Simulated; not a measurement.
# BeTeO3: the cost of one run

Method: DFT PBE, scalar-relativistic, plane waves, PAW.

## 1. The structure to begin with

Symmetry: P4/mmm, No. 123, tetragonal system. The conventional cell has a = 3.745 Å, b = 3.745 Å, c = 5.542 Å, α = 90.00°, β = 90.00°, γ = 90.00°. Around Be (site symmetry 4/mmm) lie 2 O at 1.56 Å. Te (site symmetry 4/mmm) is surrounded by 4 Be at 2.65 Å. O (site symmetry 4mm) has 1 Be at 1.56 Å as nearest neighbours. O (site symmetry 4/mmm) has 2 Te at 2.77 Å and 8 O at 2.91 Å as nearest neighbours.

Structure file:

```xyz
5
Lattice="3.7446 0.0000 0.0000 0.0000 3.7446 0.0000 0.0000 0.0000 5.5425" Properties=species:S:1:pos:R:3 pbc="T T T"
Be    1.8723    1.8723    0.0000
Te    0.0000    0.0000    0.0000
O     1.8723    1.8723    3.9870
O     1.8723    1.8723    1.5555
O     0.0000    0.0000    2.7712
```

The cell is invented: random cell by space group and Wyckoff sites (P4/mmm, No. 123). The dimensions are guesses.

## 2. The guess as it stands, on a coarse mesh

Contents of input.yaml:

```yaml
crystal:
  lattice:
    - [3.74456061, 0.0, 0.0]
    - [0.0, 3.74456061, 0.0]
    - [0.0, 0.0, 5.54249287]
  atoms:
    - { symbol: Be, position: [0.5, 0.5, 0.0] }
    - { symbol: Te, position: [0.0, 0.0, 0.0] }
    - { symbol: O, position: [0.5, 0.5, 0.71934817] }
    - { symbol: O, position: [0.5, 0.5, 0.28065183] }
    - { symbol: O, position: [0.0, 0.0, 0.5] }
basis:
  ecutwfc: 420
kpoints:
  mp_grid: { grid: [4, 4, 4] }
hamiltonian:
  xc: pbe
scf:
  occupations: { method: gaussian, width: 0.1 }
  lower_state_search: "off"
output:
  forces: true
  stress: true
  eigenvalues: true
```

On the command line:

```
dft run input.yaml --threads 1 --pin off --max-ram 2560MiB --backend cpu --events-out ev --progress --plain --runs-dir out
```

**Question.** How long does this run take on 1 thread of Arm Neoverse V1, shared host, and how much memory does it need?

About 2.5 s, with a peak of 0.33 GiB.
